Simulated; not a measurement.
# NiGeO3: from a guess to a relaxed structure, part 2 of 2

The task: take a trial cell of NiGeO3 to zero force and stress.

DFT PBE, scalar-relativistic, plane waves, PAW.

### Step 4. Another rough relaxation

The end of the coarse run is made exact in the group found at a tolerance of 0.06 Å and reduced to its primitive cell.

Contents of input.yaml:

```yaml
crystal:
  lattice:
    - [4.1616427387, 0.0, 0.0]
    - [0.0, 4.1616427387, 0.0]
    - [0.0, 0.0, 3.3935658782]
  atoms:
    - { symbol: Ni, position: [0.5, 0.5, 0.0], spin: 0.51 }
    - { symbol: Ge, position: [0.0, 0.0, 0.0] }
    - { symbol: O, position: [0.0, 0.5, 0.5] }
    - { symbol: O, position: [0.5, 0.0, 0.5] }
    - { symbol: O, position: [0.5, 0.5, 0.5] }
basis:
  ecutwfc: 420
kpoints:
  mp_grid: { grid: [4, 4, 6] }
hamiltonian:
  xc: pbe
scf:
  occupations: { method: gaussian, width: 0.1 }
  lower_state_search: "off"
output:
  forces: true
  stress: true
  eigenvalues: true
  populations: true
magnetization:
  spin_polarized: true
relax:
  adjacent_minimum: "off"
  f_tol: 0.04
  max_steps: 70
  cell: { stress_tol: 0.4 }
```

On the command line:

```console
> dft run input.yaml --threads 1 --pin off --max-ram 2560MiB --backend cpu --events-out ev --progress --plain --runs-dir out
```

What it wrote, cut to the lines that bear on the results:

```text
[...]
relax step   4: F+E_penalty+E_count = -11827.64384061 eV  Δ(F+E_penalty+E_count) = +2.601e-4 eV  max|allowed force component| = 1.057e-29 eV/Å  Δτ_max = 0.0000 Å  P = -0.021 GPa  Ω = 58.784 Å³  stress off target by 3.09e-2 GPa  SCF on the basis re-selected at this cell (its energy is not [...]
SCF converged after 7 iterations
Magnetization: 0.0808 μB (25.0404 up, 24.9596 down)
Absolute magnetization: 0.1272 μB (∫|ρ↑−ρ↓|, with the PAW one-centre terms)
Spin contamination: 0.0013 ħ² per cell (⟨S²⟩ above its minimum at these occupations)
Per-site moments (μB) at R_I (Å): [(0.07410990593358256, 0.6966686693508929), (-0.0004907708011836451, 1.107092727873524), (-0.009335699569058343, 0.8604109908963841), (-0.009335699569058666, 0.8604109908963841), (0.01511377683464044, 0.6966686693508929)]
Free energy (F): -11827.643841 eV
[...]
  cell:  # Å, volume = 58.7836 Å³
    - [4.171689652830953, 2.0614682759336623e-33, 7.008992138174451e-33]
    - [2.0614682759336623e-33, 4.171689652830953, 6.699771896784402e-33]
    - [5.7154056833121875e-33, 5.463255432577826e-33, 3.377787487761905]
  atoms:
    - { symbol: Ni, position: [0.5, 0.5, 8.512859394122642e-36] }
    - { symbol: Ge, position: [1.3664981492009472e-34, -1.983315640475204e-35, -1.276928909118379e-35] }
    - { symbol: O, position: [1.861575717801633e-35, 0.5, 0.49999999999999994] }
    - { symbol: O, position: [0.5, -5.6424053255857124e-36, 0.49999999999999994] }
    - { symbol: O, position: [0.5, 0.5, 0.49999999999999994] }
--- Löwdin populations: 5 sites ---
  site symbol       q [e]    m [muB]
     0     Ni     17.1288     0.0804
     1     Ge     13.3828    -0.0012
     2      O      6.5251    -0.0107
     3      O      6.5251    -0.0107
     4      O      6.2940     0.0231
  spilling = 0.002883 (of n_electrons = 50.000000)
```

Wall time 28 s (1 thread of Intel Xeon Platinum 8375C at 2.90GHz (Ice Lake), shared host); peak memory 0.46 GiB.

By site:

| atom | moment in the atom's sphere (μB) | Löwdin electrons |
| --- | --- | --- |
| Ni1 | 0.07 | 17.13 |
| Ge2 | 0.00 | 13.38 |
| O3 | -0.01 | 6.53 |
| O4 | -0.01 | 6.53 |
| O5 | 0.02 | 6.29 |

### Step 5. Relaxation on the finer mesh

The end of the coarse run is made exact in the group found at a tolerance of 0.06 Å and reduced to its primitive cell.

Contents of input.yaml:

```yaml
crystal:
  lattice:
    - [4.1716896528, 0.0, 0.0]
    - [0.0, 4.1716896528, 0.0]
    - [0.0, 0.0, 3.3777874878]
  atoms:
    - { symbol: Ni, position: [0.5, 0.5, 0.0], spin: 0.15 }
    - { symbol: Ge, position: [0.0, 0.0, 0.0] }
    - { symbol: O, position: [0.0, 0.5, 0.5] }
    - { symbol: O, position: [0.5, 0.0, 0.5] }
    - { symbol: O, position: [0.5, 0.5, 0.5] }
basis:
  ecutwfc: 420
kpoints:
  mp_grid: { grid: [10, 10, 12] }
hamiltonian:
  xc: pbe
scf:
  occupations: { method: gaussian, width: 0.1 }
output:
  forces: true
  stress: true
  eigenvalues: true
  populations: true
magnetization:
  spin_polarized: true
relax:
  adjacent_minimum: "off"
  f_tol: 0.01
  max_steps: 80
  cell: { stress_tol: 0.05 }
```

On the command line:

```console
> dft run input.yaml --threads 1 --pin off --max-ram 2560MiB --backend cpu --events-out ev --progress --plain --runs-dir out
```

What it wrote, cut to the lines that bear on the results:

```text
Warning: RAYON_NUM_THREADS=1 ignored (pool sized by the plan → 1); use --threads N
[...]
[... 5 set-up lines as earlier in the session ...]
[...]
Crystal: 5 atoms, lattice volume = 58.784 Å³
Basis set: ecut = 420 eV, 1139 PW (Γ), exchange–correlation on 60×60×48 points (8 copies of the dense FFT grid, shifted against one another)
Bands: 31, of which v1, the nominal top of the filled ones, is band 25 counted from 1 (24 counted from 0)
[... 1 set-up line as earlier in the session ...]
Space group: P4/mmm (ITA 123), of the structure as read, at distance tolerance 3.9e-5 Å
Magnetic group: BNS 123.339 (UNI 999), of the structure as read, at distance tolerance 3.9e-5 Å
k-points: 147 of 1200
[...]
Starting moments: Σ|m| = 0.15 μB on 1 of 5 sites
[...]
WARN: the starting moments were not kept: the SCF closed with an absolute magnetisation of 3.6e-5 μB, where they sum to 0.15 μB in size (1 site). That is at most 0.1 of that sum. Measured as dr2_m measures the in/out step, that magnetisation stands 8.9e-10 eV from none, at or under the [...]
--- Stress (GPa, compression-positive) ---
        0.040533       0.000000       0.000000
        0.000000       0.040533       0.000000
        0.000000       0.000000      -0.041159
  P = ⅓ Tr σ = 0.0133 GPa (0.133 kbar)
--- Band table (eV; the first three rows and the last of 294) ---
[...]
--- Relaxed structure (4 steps of the walk, 4 accepted, 1 SCFs on fresh bases) ---
  F+E_penalty+E_count = -11827.63134557 eV   max|allowed force component| = 1.956e-29 eV/Å   (the final SCF, on the basis selected at the relaxed cell)
  cell:  # Å, volume = 59.0494 Å³
    - [4.189563873928987, 0.0, 0.0]
    - [0.0, 4.189563873928987, 0.0]
    - [0.0, 0.0, 3.3641695263807576]
  atoms:
    - { symbol: Ni, position: [0.5, 0.5, 0.0] }
    - { symbol: Ge, position: [-1.7996658295980194e-34, 3.156600565148252e-35, 0.0] }
    - { symbol: O, position: [2.3583771415111768e-34, 0.5, 0.5] }
    - { symbol: O, position: [0.5, -1.2481680589320766e-35, 0.5] }
    - { symbol: O, position: [0.5, 0.5, 0.5] }
--- Löwdin populations: 5 sites ---
  site symbol       q [e]    m [muB]
     0     Ni     17.1134     0.0000
     1     Ge     13.3831    -0.0000
     2      O      6.5312     0.0000
     3      O      6.5312     0.0000
     4      O      6.2966     0.0000
  spilling = 0.002889 (of n_electrons = 50.000000)
```

It took 5 min on 1 thread of Intel Xeon Platinum 8375C at 2.90GHz (Ice Lake), shared host; peak memory 0.69 GiB.

Step by step:

```csv
step,energy from step 1 (eV/cell),largest force component (eV/Å),pressure (GPa),volume (Å³)
1,0.0000,0.0000,-0.04,58.78
2,-0.0004,0.0000,-0.24,58.99
3,-0.0012,0.0000,0.31,58.93
4,-0.0008,0.0000,-0.02,59.05
5,-0.0020,0.0000,0.01,59.05
```

Step 1 is the start. Step 5 repeats the geometry before it on a plane-wave basis chosen anew for that cell, so its energy need not be comparable with the rows above.

|  | before | after | change |
| --- | --- | --- | --- |
| a (Å) | 4.172 | 4.190 | +0.4 % |
| b (Å) | 4.172 | 4.190 | +0.4 % |
| c (Å) | 3.378 | 3.364 | -0.4 % |
| volume (Å³/atom) | 11.76 | 11.81 | +0.5 % |
| shortest distance (Å) | 1.689 | 1.682 | -0.4 % |
| space group (0.01 Å) | P4/mmm | P4/mmm | same |

Forces and stress were held to the start's 16 operations: a distortion of lower symmetry was not tested.

Per atom:

| atom | Löwdin electrons |
| --- | --- |
| Ni1 | 17.11 |
| Ge2 | 13.38 |
| O3 | 6.53 |
| O4 | 6.53 |
| O5 | 6.30 |

### Step 6. Changed: xc_grid 1, n_extra_bands 2

Contents of input.yaml:

```yaml
crystal:
  lattice:
    - [4.1895638739, 0.0, 0.0]
    - [0.0, 4.1895638739, 0.0]
    - [0.0, 0.0, 3.3641695264]
  atoms:
    - { symbol: Ni, position: [0.5, 0.5, 0.0], spin: 0.15 }
    - { symbol: Ge, position: [0.0, 0.0, 0.0] }
    - { symbol: O, position: [0.0, 0.5, 0.5] }
    - { symbol: O, position: [0.5, 0.0, 0.5] }
    - { symbol: O, position: [0.5, 0.5, 0.5] }
basis:
  ecutwfc: 420
  xc_grid: 1
kpoints:
  mp_grid: { grid: [10, 10, 12] }
hamiltonian:
  xc: pbe
scf:
  occupations: { method: gaussian, width: 0.1 }
  n_extra_bands: 2
output:
  forces: true
  eigenvalues: true
  stress: true
magnetization:
  spin_polarized: true
```

On the command line:

```console
> dft run input.yaml --threads 1 --pin off --max-ram 2560MiB --backend cpu --events-out ev --progress --plain --runs-dir out
```

What it wrote, cut to the lines that bear on the results:

```text
Warning: the band count 27 (scf.n_extra_bands) hosts the net moment |M| = 0.1500 μB (N_el = 50) but caps the reachable moment at 2·n_bands − N_el = 4.0000 μB, below the 31 bands that the automatic rule leaves for it — a moment growing past the seed, or the majority channel's smearing [...]
Warning: RAYON_NUM_THREADS=1 ignored (pool sized by the plan → 1); use --threads N
scf.n_extra_bands = 2 over 25 filled bands (N_el = 50.0): the run solves 27 bands
[...]
[... 5 set-up lines as earlier in the session ...]
[...]
Crystal: 5 atoms, lattice volume = 59.049 Å³
Basis set: ecut = 420 eV, 1143 PW (Γ)
Bands: 27, of which v1, the nominal top of the filled ones, is band 25 counted from 1 (24 counted from 0)
[... 2 set-up lines as earlier in the session ...]
[...]
WARN: the starting moments were not kept: the SCF closed with an absolute magnetisation of 5.9e-5 μB, where they sum to 0.15 μB in size (1 site). That is at most 0.1 of that sum. Measured as dr2_m measures the in/out step, that magnetisation stands 2.6e-9 eV from none, at or under the [...]
SCF converged after 23 iterations
Magnetization: 0.0001 μB (25.0000 up, 25.0000 down)
Absolute magnetization: 0.0001 μB (∫|ρ↑−ρ↓|, with the PAW one-centre terms)
Spin contamination: not available (both channels occupy the highest level that they solve, and more of it may lie above: more bands (scf.n_extra_bands) resolve it)
Per-site moments (μB) at R_I (Å): [(2.381671402953006e-5, 0.69385996482), (-1.3910101287773704e-6, 1.108199542029222), (1.112751763291466e-5, 0.8640975489918751), (1.1127517633059543e-5, 0.8640975489918751), (3.6895650154743385e-6, 0.69385996482)]
Free energy (F): -11827.631224 eV
[...]
E sigma→0 (E₀):  -11827.623221 eV
Entropy (-TS):   -0.016005 eV (-3.201 meV/atom)
Fermi energy:    8.680719 eV
[...]
--- Forces (eV/Å), atoms counted from 1 ---
  atom   1  Ni     0.00000000    -0.00000000     0.00000000
  atom   2  Ge    -0.00000000    -0.00000000     0.00000000
  atom   3  O      0.00000000    -0.00000000     0.00000000
  atom   4  O      0.00000000     0.00000000     0.00000000
  atom   5  O      0.00000000    -0.00000000     0.00000000
[...]
--- Stress (GPa, compression-positive) ---
        0.042795       0.000000       0.000000
        0.000000       0.042795       0.000000
        0.000000       0.000000      -0.038495
  P = ⅓ Tr σ = 0.0157 GPa (0.157 kbar)
--- Band table (eV; the first three rows and the last of 294) ---
[... band rows left out ...]
[...]
```

It took 52 s on 1 thread of Intel Xeon Platinum 8375C at 2.90GHz (Ice Lake), shared host; peak memory 0.65 GiB.

| run | ending | energy change | pressure (GPa) | gap (eV) | force (eV/Å) | cycles | time |
| --- | --- | --- | --- | --- | --- | --- | --- |
| step 5 | converged | 0 | 0.0 | 0.00 | 0.00 | - | 5 min |
| variant | converged | 0.0 meV/atom | 0.0 | 0.00 | 0.00 | 23 | 52 s |

Changing the numerical grids and band count hardly moves the energy: 0.0 meV/atom.

### Step 7. Outcome

The summary covers parts 1 to 2. Changes of volume or cell count from the first structure of part 1.

| quantity | value |
| --- | --- |
| symmetry at the end (tolerance 0.05 Å) | space group P4/mmm (No. 123) |
| conventional cell | a = 4.190 Å, b = 4.190 Å, c = 3.364 Å, α = 90.00°, β = 90.00°, γ = 90.00° |
| volume | 11.81 Å³/atom |
| energy over the elements (uncorrected; H, N, O, F and Cl as molecules) | +0.40 eV/atom |
| gap on the mesh | none (metal) |

What this shows: The space group P4/mmm (No. 123) is kept, and the volume per atom grows by 6.4 % from the first guess. With a positive formation energy it can't be a ground state. No finished test with a distortion of lower symmetry is shown, so the end may be a saddle point. With one magnetic atom in the cell only ferromagnetic order fits, and no U was applied, so an antiferromagnetic state was not tested. Without a U such compounds often come out metallic though many are antiferromagnetic insulators. Other magnetic orders were not searched.
